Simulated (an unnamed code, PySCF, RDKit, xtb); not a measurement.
# Which structure has the formula SiPH2F3?, part 2 of 2

Given the formula SiPH2F3 and nothing else, which arrangement of the atoms is the most stable in the gas at 600 K, and what are its properties?

xtb, the unnamed code and PySCF; isolated molecules.

## Step 12: Free energies and the winner

Energies in kcal/mol from c630a; G adds the thermal terms to the CCSD(T)/def2-SVP + MP2/def2-TZVPP - MP2/def2-SVP energy. The columns left of the relaxed level are at the tight-binding geometries.

```csv
label,SMILES,spin,GFN2-xTB,HF/STO-3G,r2SCAN-D4/def2-SVP,PBE-D3(BJ)/def2-SVP,HF/def2-SVP,MP2/def2-SVP,CCSD(T)/def2-SVP + MP2/def2-TZVPP - MP2/def2-SVP,G,share at equilibrium,T1
c630a,F[Si](F)(F)P,singlet,0.0,0.0,0.0,0.0,0.0,0.0,0.0,0.0,100.0 %,0.013
c752a,F[P@H][SiH](F)F,singlet,5.0,28.6,44.6,41.0,42.2,46.1,43.4,41.8,< 0.1 %,0.013
c398b,F[SiH2]P(F)F,singlet,17.8,40.6,70.1,65.3,72.0,75.5,71.7,70.0,< 0.1 %,0.014
```

Lowest found: c630a, `F[Si](F)(F)P`, a singlet of point group Cs. Bond lengths: F1–Si5 1.620 Å, F2–Si5 1.622 Å, F3–Si5 1.620 Å, P4–Si5 2.240 Å, P4–H6 1.442 Å, P4–H7 1.442 Å. Angles: F1–Si5–F2 106.8°, F1–Si5–F3 107.7°, F1–Si5–P4 110.3°, F2–Si5–F3 106.8°, F2–Si5–P4 114.6°, F3–Si5–P4 110.3°, Si5–P4–H6 90.5°, Si5–P4–H7 90.5°, H6–P4–H7 92.5°.

```xyz
7

F    -0.9818   -1.6626   -3.2556
F    -0.1681   -1.9039   -0.7948
F     1.4994   -1.1143   -2.6312
P    -0.5831    1.1637   -1.8376
Si   -0.0350   -0.9884   -2.1272
H    -1.7733    0.7766   -1.1223
H     0.2033    1.2136   -0.6304
```

## Step 13: Density, orbitals and dipole (PBE0/def2-TZVPD)

File input.yaml:

```yaml
crystal:
  periodic: [false, false, false]
  atoms:
    - {symbol: F, position_ang: [-0.981843, -1.662551, -3.255590]}
    - {symbol: F, position_ang: [-0.168141, -1.903939, -0.794821]}
    - {symbol: F, position_ang: [1.499381, -1.114300, -2.631213]}
    - {symbol: P, position_ang: [-0.583070, 1.163679, -1.837635]}
    - {symbol: Si, position_ang: [-0.035005, -0.988432, -2.127209]}
    - {symbol: H, position_ang: [-1.773319, 0.776637, -1.122288]}
    - {symbol: H, position_ang: [0.203336, 1.213568, -0.630447]}
basis:
  gaussian: {orbitals: def2-TZVPD}
hamiltonian: {xc: pbe0}
output: {forces: true, orbitals: {seedname: orbitals}}
```

On the command line:

```bash
dft run input.yaml --threads 1 --pin off --max-ram 2610MiB --events-out events.jsonl --progress --plain --runs-dir runs
```

Log (excerpt; [...] marks lines left out):

```text
Warning: RAYON_NUM_THREADS=1 ignored (pool sized by the plan → 1); use --threads N
Functional definition: PBE0
  name "PBE0"
[...]
1281 factors; their error is unknown
[...]
mean field -25345.00823630 eV, -931.4118732203 hartree, gradient 4.1e-5 eV, S^2 0.000000; 0 other end points of the search recorded, 0 dependent functions left out
[...]
reference -25345.00828169 eV, -931.4118748886 hartree; 29, 29 occupied and 195, 195 virtual orbitals, 1281 factors
Total energy: -25345.00828169 eV, -931.4118748886 hartree
Atom 0 at    -0.981843    -1.662551    -3.255590 Å, force     0.847534     0.555359     0.991237 eV/Å
Atom 1 at    -0.168141    -1.903939    -0.794821 Å, force     0.134337     0.777043    -1.215122 eV/Å
Atom 2 at     1.499381    -1.114300    -2.631213 Å, force    -1.345907     0.070479     0.439071 eV/Å
Atom 3 at    -0.583070     1.163679    -1.837635 Å, force    -0.038410    -0.388579     0.499859 eV/Å
Atom 4 at    -0.035005    -0.988432    -2.127209 Å, force     0.283716    -1.099331    -0.161567 eV/Å
Atom 5 at    -1.773319     0.776637    -1.122288 Å, force     0.309347     0.097837    -0.214686 eV/Å
Atom 6 at     0.203336     1.213568    -0.630447 Å, force    -0.190618    -0.012807    -0.338793 eV/Å
Dipole moment:    -0.136474     0.399252     0.193149 e Å
```

It took 8.1 s on 1 thread of Intel Xeon 6975P-C (Granite Rapids), shared host; peak memory 0.59 GiB.

## Step 14: Frequencies after a tight-binding relaxation (GFN2-xTB)

File start.xyz:

```xyz
7
c630a
F     -0.981843    -1.662551    -3.255590
F     -0.168141    -1.903939    -0.794821
F      1.499381    -1.114300    -2.631213
P     -0.583070     1.163679    -1.837635
Si    -0.035005    -0.988432    -2.127209
H     -1.773319     0.776637    -1.122288
H      0.203336     1.213568    -0.630447
```

On the command line:

```bash
xtb start.xyz --gfn 2 --ohess tight
```

Log (excerpt; [...] marks lines left out):

```text
* xtb version 6.7.1
[...]
          :  # basis functions                  34          :
[...]
          :  # electrons                        32          :
[...]
          :  Hamiltonian                  GFN2-xTB          :
[...]
          :  net charge                          0          :
          :  unpaired electrons                  0          :
[...]
   *** convergence criteria satisfied after 12 iterations ***
[...]
   *** GEOMETRY OPTIMIZATION CONVERGED AFTER 9 ITERATIONS ***
[...]
   *** convergence criteria satisfied after 3 iterations ***
[...]
         ::                     SUMMARY                     ::
         :::::::::::::::::::::::::::::::::::::::::::::::::::::
         :: total energy             -19.636297067061 Eh    ::
         :: gradient norm              0.000185030486 Eh/a0 ::
         :: HOMO-LUMO gap              5.396031515133 eV    ::
         ::.................................................::
         :: SCC energy               -19.705720028000 Eh    ::
         :: -> isotropic ES            0.049426149919 Eh    ::
         :: -> anisotropic ES         -0.000243919907 Eh    ::
         :: -> anisotropic XC         -0.002076714957 Eh    ::
         :: -> dispersion             -0.004333601888 Eh    ::
         :: repulsion energy           0.069422960939 Eh    ::
         :: add. restraining           0.000000000000 Eh    ::
         :: total charge               0.000000000000 e     ::
         :::::::::::::::::::::::::::::::::::::::::::::::::::::
[...]
        16        2.0000           -0.4291046             -11.6765 (HOMO)
        17                         -0.2308041              -6.2805 (LUMO)
[...]
     #   Z          covCN         q      C6AA      α(0)
     1   9 F        0.705    -0.237    11.639     4.028
     2   9 F        0.705    -0.229    11.550     4.013
     3   9 F        0.705    -0.237    11.639     4.028
     4  15 P        2.885    -0.067   163.317    22.964
     5  14 Si       3.046     0.668   157.286    27.232
     6   1 H        0.977     0.051     2.299     2.369
     7   1 H        0.977     0.051     2.299     2.370
[...]
          | TOTAL ENERGY              -19.636297067061 Eh   |
          | TOTAL ENTHALPY            -19.602273891450 Eh   |
          | TOTAL FREE ENERGY         -19.642489751048 Eh   |
          | GRADIENT NORM               0.000185029537 Eh/α |
[...]
```

## Step 15: Electronic excitations (TD-CAM-B3LYP/def2-SVPD)

An in-house driver calls PySCF's response routines at TD-CAM-B3LYP/def2-SVPD; it has no typed input.

Log:

```text
coarse grid: 7752 points
cycle   1  E = -931.0861217711  dE =  2.426e-01  |g| = 8.092e-01  |ddm| = 3.200e+00
cycle   2  E = -931.0261255541  dE =  6.000e-02  |g| = 1.075e+00  |ddm| = 1.968e+00
cycle   3  E = -931.2072232510  dE = -1.811e-01  |g| = 4.027e-02  |ddm| = 8.390e-01
cycle   4  E = -931.2076054506  dE = -3.822e-04  |g| = 1.166e-02  |ddm| = 1.019e-01
cycle   5  E = -931.2076523994  dE = -4.695e-05  |g| = 3.054e-03  |ddm| = 3.521e-02
cycle   6  E = -931.2076559743  dE = -3.575e-06  |g| = 5.079e-04  |ddm| = 7.440e-03
final grid: 69408 points
cycle   7  E = -931.3132856116  dE = -5.505e-06  |g| = 1.693e-03  |ddm| = 1.566e-02
cycle   8  E = -931.3132854679  dE =  1.437e-07  |g| = 2.013e-03  |ddm| = 2.688e-03
cycle   9  E = -931.3132860868  dE = -6.190e-07  |g| = 1.009e-04  |ddm| = 1.304e-03
cycle  10  E = -931.3132860891  dE = -2.308e-09  |g| = 4.110e-05  |ddm| = 2.566e-04
cycle  11  E = -931.3132860897  dE = -5.184e-10  |g| = 5.596e-06  |ddm| = 1.122e-04
converged SCF energy = -931.3132860897

Static polarisability (au): isotropic 50.346, principal 46.311 46.490 58.238

Singlet excitations
state   eV       nm        f      main configurations
  1   7.0712    175.3   0.01315   H->L+1 0.96
  2   7.3923    167.7   0.09720   H->L 0.87
  3   7.5944    163.3   0.13421   H->L+2 0.80
  4   8.5695    144.7   0.00976   H->L+3 0.65, H-1->L+1 0.31
  5   8.5921    144.3   0.03520   H->L+4 0.78, H-1->L+2 0.13
  6   9.0711    136.7   0.17460   H-1->L 0.89
  7   9.1261    135.9   0.10375   H-1->L+1 0.47, H->L+3 0.25, H-2->L+2 0.22
  8   9.1962    134.8   0.16048   H-1->L+2 0.67

Triplet excitations (Tamm-Dancoff, eV): 6.0188 6.0438 7.0185
```

The roots found:

```csv
excited state,energy (eV),strength
1,7.071,0.0132
2,7.392,0.0972
3,7.594,0.1342
4,8.569,0.0098
5,8.592,0.0352
6,9.071,0.1746
7,9.126,0.1037
8,9.196,0.1605
```

## Step 16: NMR shieldings (GIAO PBE0/pcSseg-1)

An in-house driver calls PySCF's response routines at GIAO PBE0/pcSseg-1; it has no typed input.

Log:

```text
coarse grid: 7752 points
cycle   1  E = -931.0254298316  dE =  3.094e-01  |g| = 8.538e-01  |ddm| = 2.439e+00
cycle   2  E = -930.8893030571  dE =  1.361e-01  |g| = 1.310e+00  |ddm| = 1.248e+00
cycle   3  E = -931.1428156525  dE = -2.535e-01  |g| = 3.138e-02  |ddm| = 7.335e-01
cycle   4  E = -931.1429856320  dE = -1.700e-04  |g| = 1.698e-02  |ddm| = 5.674e-02
cycle   5  E = -931.1430601861  dE = -7.455e-05  |g| = 3.045e-03  |ddm| = 2.467e-02
cycle   6  E = -931.1430620204  dE = -1.834e-06  |g| = 5.350e-04  |ddm| = 3.982e-03
final grid: 69408 points
cycle   7  E = -931.1874269678  dE = -1.928e-05  |g| = 2.102e-03  |ddm| = 1.314e-02
cycle   8  E = -931.1874269255  dE =  4.228e-08  |g| = 2.162e-03  |ddm| = 4.299e-03
cycle   9  E = -931.1874278181  dE = -8.926e-07  |g| = 3.991e-04  |ddm| = 2.146e-03
cycle  10  E = -931.1874278374  dE = -1.922e-08  |g| = 9.148e-05  |ddm| = 2.724e-04
cycle  11  E = -931.1874278391  dE = -1.718e-09  |g| = 2.115e-05  |ddm| = 1.217e-04
cycle  12  E = -931.1874278392  dE = -8.890e-11  |g| = 7.841e-06  |ddm| = 2.469e-05
converged SCF energy = -931.1874278392

GIAO shielding tensors (ppm)
atom      isotropic    diamagn.    paramagn.     s11        s22        s33       span
  0 F      290.898     466.667    -175.769    224.111    258.345    390.237    166.126
  1 F      281.855     473.027    -191.172    219.316    240.106    386.143    166.827
  2 F      290.882     468.936    -178.053    224.079    258.365    390.202    166.123
  3 P      609.847     967.842    -357.995    559.550    623.751    646.240     86.689
  4 Si     381.958     875.893    -493.935    340.362    366.617    438.894     98.533
  5 H       29.234      30.760      -1.526     24.393     26.294     37.016     12.623
  6 H       29.235      32.348      -3.114     24.394     26.296     37.014     12.620
```

Isotropic shieldings, averaged over atoms that the bond graph makes equivalent (absolute, not shifts):

```csv
atoms,shielding (ppm)
"F1, F2, F3",287.9
P4,609.8
Si5,382.0
"H6, H7",29.23
```

## Step 17: The cation at the same geometry (PBE0/def2-TZVPD)

Changes to input.yaml since step 13:

```diff
@@ -1 +1,4 @@
+basis:
+  gaussian:
+    orbitals: def2-TZVPD
 crystal:
@@ -10,5 +13,7 @@
     - {symbol: H, position_ang: [0.203336, 1.213568, -0.630447]}
-basis:
-  gaussian: {orbitals: def2-TZVPD}
-hamiltonian: {xc: pbe0}
-output: {forces: true, orbitals: {seedname: orbitals}}
+total_charge: 1
+magnetization:
+  spin_polarized: true
+  initial_magnetization: 1
+hamiltonian:
+  xc: pbe0
```

On the command line:

```bash
dft run input.yaml --threads 1 --pin off --max-ram 2610MiB --events-out events.jsonl --progress --plain --runs-dir runs
```

Log:

```text
Warning: RAYON_NUM_THREADS=1 ignored (pool sized by the plan → 1); use --threads N
[... 2 set-up lines as earlier in the session ...]
  parameter a = 0.25
  parameter kappa = 0.804
  parameter beta = 0.06672455060314922
  exchange = (1 - a)*pbe_x(kappa = kappa, mu = beta*pi^2/3) + a*exact_x
  correlation = pbe_c(beta = beta)
1281 factors; their error is unknown
mean field evaluation 1: about -25320.9959 eV, gradient 6.6e1 eV
mean field evaluation 2: about -25258.9155 eV, gradient 1.5e2 eV
mean field evaluation 4: about -25333.7914 eV, gradient 4.1e0 eV
mean field evaluation 8: about -25333.8768 eV, gradient 1.6e-1 eV
mean field evaluation 16: about -25333.9367 eV, gradient 3.6e-3 eV
mean field -25333.93671609 eV, -931.0050023572 hartree, gradient 1.6e-5 eV, S^2 0.755493; 0 other end points of the search recorded, 0 dependent functions left out
reference -25333.93676020 eV, -931.0050039783 hartree; 29, 28 occupied and 195, 196 virtual orbitals, 1281 factors
Total energy: -25333.93676020 eV, -931.0050039783 hartree
```

Wall time 14 s (1 thread of Intel Xeon 6975P-C (Granite Rapids), shared host); peak memory 0.7 GiB.

Difference from the parent: 11.07 eV.

## Step 18: The anion at the same geometry (PBE0/def2-TZVPD)

File input.yaml:

```yaml
basis:
  gaussian:
    orbitals: def2-TZVPD
crystal:
  periodic: [false, false, false]
  atoms:
    - symbol: F
      position_ang: [-0.981843, -1.662551, -3.255590]
    - symbol: F
      position_ang: [-0.168141, -1.903939, -0.794821]
    - symbol: F
      position_ang: [1.499381, -1.114300, -2.631213]
    - symbol: P
      position_ang: [-0.583070, 1.163679, -1.837635]
    - symbol: Si
      position_ang: [-0.035005, -0.988432, -2.127209]
    - symbol: H
      position_ang: [-1.773319, 0.776637, -1.122288]
    - symbol: H
      position_ang: [0.203336, 1.213568, -0.630447]
hamiltonian:
  xc: {name: PBE0}
total_charge: -1
magnetization:
  spin_polarized: true
  initial_magnetization: 1
scf:
  lower_state_search: "off"
```

On the command line:

```bash
dft run input.yaml --threads 1 --pin off --max-ram 2610MiB --events-out events.jsonl --progress --plain --runs-dir runs
```

Log (excerpt; [...] marks lines left out):

```text
Warning: RAYON_NUM_THREADS=1 ignored (pool sized by the plan → 1); use --threads N
[... 2 set-up lines as earlier in the session ...]
[...]
1281 factors; their error is unknown
[...]
mean field -25344.25364487 eV, -931.3841424968 hartree, gradient 8.9e-6 eV, S^2 0.750546; 0 other end points of the search recorded, 0 dependent functions left out
reference -25344.25367797 eV, -931.3841437133 hartree; 30, 29 occupied and 194, 195 virtual orbitals, 1281 factors
Total energy: -25344.25367797 eV, -931.3841437133 hartree
Checks for a lower state left out: stability, starts, cluster_reference, orbital_swaps, neighbouring_geometries, increment
```

Wall time 9.6 s (1 thread of Intel Xeon 6975P-C (Granite Rapids), shared host); peak memory 0.66 GiB.

Parent less the species with the added electron: -0.75 eV. The extra electron isn't bound at this geometry, so the number measures the basis, not the molecule.

## Step 19: The triplet at the same geometry (PBE0/def2-TZVPD)

File input.yaml:

```yaml
crystal:
  periodic: [false, false, false]
  atoms:
    - {symbol: F, position_ang: [-0.981843, -1.662551, -3.255590]}
    - {symbol: F, position_ang: [-0.168141, -1.903939, -0.794821]}
    - {symbol: F, position_ang: [1.499381, -1.114300, -2.631213]}
    - {symbol: P, position_ang: [-0.583070, 1.163679, -1.837635]}
    - {symbol: Si, position_ang: [-0.035005, -0.988432, -2.127209]}
    - {symbol: H, position_ang: [-1.773319, 0.776637, -1.122288]}
    - {symbol: H, position_ang: [0.203336, 1.213568, -0.630447]}
basis:
  gaussian: {orbitals: def2-TZVPD}
magnetization: {spin_polarized: true, initial_magnetization: 2}
hamiltonian: {xc: pbe0}
```

On the command line:

```bash
dft run input.yaml --threads 1 --pin off --max-ram 2610MiB --events-out events.jsonl --progress --plain --runs-dir runs
```

Log (excerpt; [...] marks lines left out):

```text
Warning: RAYON_NUM_THREADS=1 ignored (pool sized by the plan → 1); use --threads N
[... 7 set-up lines as earlier in the session ...]
1281 factors; their error is unknown
mean field evaluation 1: about -25333.4841 eV, gradient 4.0e1 eV
mean field evaluation 2: about -25307.1104 eV, gradient 8.9e1 eV
mean field evaluation 4: about -25339.0112 eV, gradient 4.0e0 eV
mean field evaluation 8: about -25339.1409 eV, gradient 1.6e-1 eV
mean field evaluation 16: about -25339.2034 eV, gradient 6.7e-3 eV
mean field evaluation 32: about -25339.2042 eV, gradient 3.2e-2 eV
mean field evaluation 64: about -25339.2037 eV, gradient 3.2e-6 eV
mean field -25339.20418054 eV, -931.1985781055 hartree, gradient 2.5e-6 eV, S^2 2.008989; 4 other end points of the search recorded, 0 dependent functions left out
reference -25339.20422771 eV, -931.1985798390 hartree; 30, 28 occupied and 194, 196 virtual orbitals, 1281 factors
Total energy: -25339.20422771 eV, -931.1985798390 hartree
```

Wall time 77 s (1 thread of Intel Xeon 6975P-C (Granite Rapids), shared host); peak memory 1 GiB.

It lies 5.80 eV above the singlet.

## Step 20: Stability of the closed-shell solution (PBE0/def2-SVP)

File input.py:

```python
from pyscf import gto, dft

mol = gto.M(
    atom='''
F     -0.981843    -1.662551    -3.255590
F     -0.168141    -1.903939    -0.794821
F      1.499381    -1.114300    -2.631213
P     -0.583070     1.163679    -1.837635
Si    -0.035005    -0.988432    -2.127209
H     -1.773319     0.776637    -1.122288
H      0.203336     1.213568    -0.630447
''',
    max_memory=1860,
    verbose=3,
    basis='def2-svp',
    spin=0,
)

mf = dft.RKS(mol)
mf.xc = 'pbe0'
mf = mf.density_fit(auxbasis='def2-universal-jkfit')
mf.grids.level = 3
mf.max_cycle = 100
mf.kernel()
if not mf.converged:
    mf = mf.newton().run(mf.mo_coeff, mf.mo_occ)

etot = mf.e_tot
print('Final energy', etot)
mo_i, mo_e, stable_i, stable_e = mf.stability(internal=True, external=True, return_status=True)
print('stable: internal', stable_i, 'external', stable_e)
```

On the command line:

```bash
OMP_NUM_THREADS=1 python input.py
```

Log:

```text
converged SCF energy = -930.794489912598
Final energy -930.7944899125979
<class 'pyscf.df.df_jk.DFRKS'> wavefunction is stable in the internal stability analysis
<class 'pyscf.df.df_jk.DFRKS'> wavefunction is stable in the real -> complex stability analysis
<class 'pyscf.df.df_jk.DFRKS'> wavefunction is stable in the RHF/RKS -> UHF/UKS stability analysis
stable: internal True external True
```

## Step 21: Outcome

What follows sums up all 2 parts.

```
                                                      quantity                                                                     value
                                        lowest structure found                                                 F[Si](F)(F)P, singlet, Cs
                                                 next finalist                       F[P@H][SiH](F)F, singlet, 41.8 kcal/mol higher in G
                     share at equilibrium, among the finalists                                                                   100.0 %
                                                        funnel  16 starts, 13 minima at GFN2-xTB, 10 screening runs, 3 relaxed, 3 ranked
harmonic wavenumbers, lowest and highest (PBE-D3(BJ)/def2-SVP)                                                          92 and 2335 cm⁻¹
                           rotational constants, same geometry                                             0.1266, 0.07058, 0.07021 cm⁻¹
                               dipole moment (PBE0/def2-TZVPD)                                                                    2.23 D
                                 HOMO energy (PBE0/def2-TZVPD)                                                                  -8.78 eV
                                 LUMO energy (PBE0/def2-TZVPD)                                                                  -0.45 eV
                               HOMO–LUMO gap (PBE0/def2-TZVPD)                                                                   8.34 eV
                    lowest excitation (TD-CAM-B3LYP/def2-SVPD)                                                       7.07 eV (f = 0.013)
                  strongest of the states computed, same level                                                       9.07 eV (f = 0.175)
           lowest triplet excitation, same level, Tamm-Dancoff                                                                   6.02 eV
                                    vertical ionisation energy                                                                  11.07 eV
                                    vertical electron affinity                        -0.75 eV (unbound: the value depends on the basis)
                                 vertical triplet less singlet                                                                  +5.80 eV
```

In words: `F[Si](F)(F)P` comes out lowest. Among the finalists first place is clear (41.8 kcal/mol); structures outside the list aren't covered. GFN2-xTB, HF/STO-3G, r2SCAN-D4/def2-SVP, PBE-D3(BJ)/def2-SVP, HF/def2-SVP and MP2/def2-SVP already put its bonding pattern lowest among the structures in one piece. Lowest found is not proven lowest: the search is finite, and each finalist counts with one conformer. Patterns outside the rules of the enumeration were met only by chance.
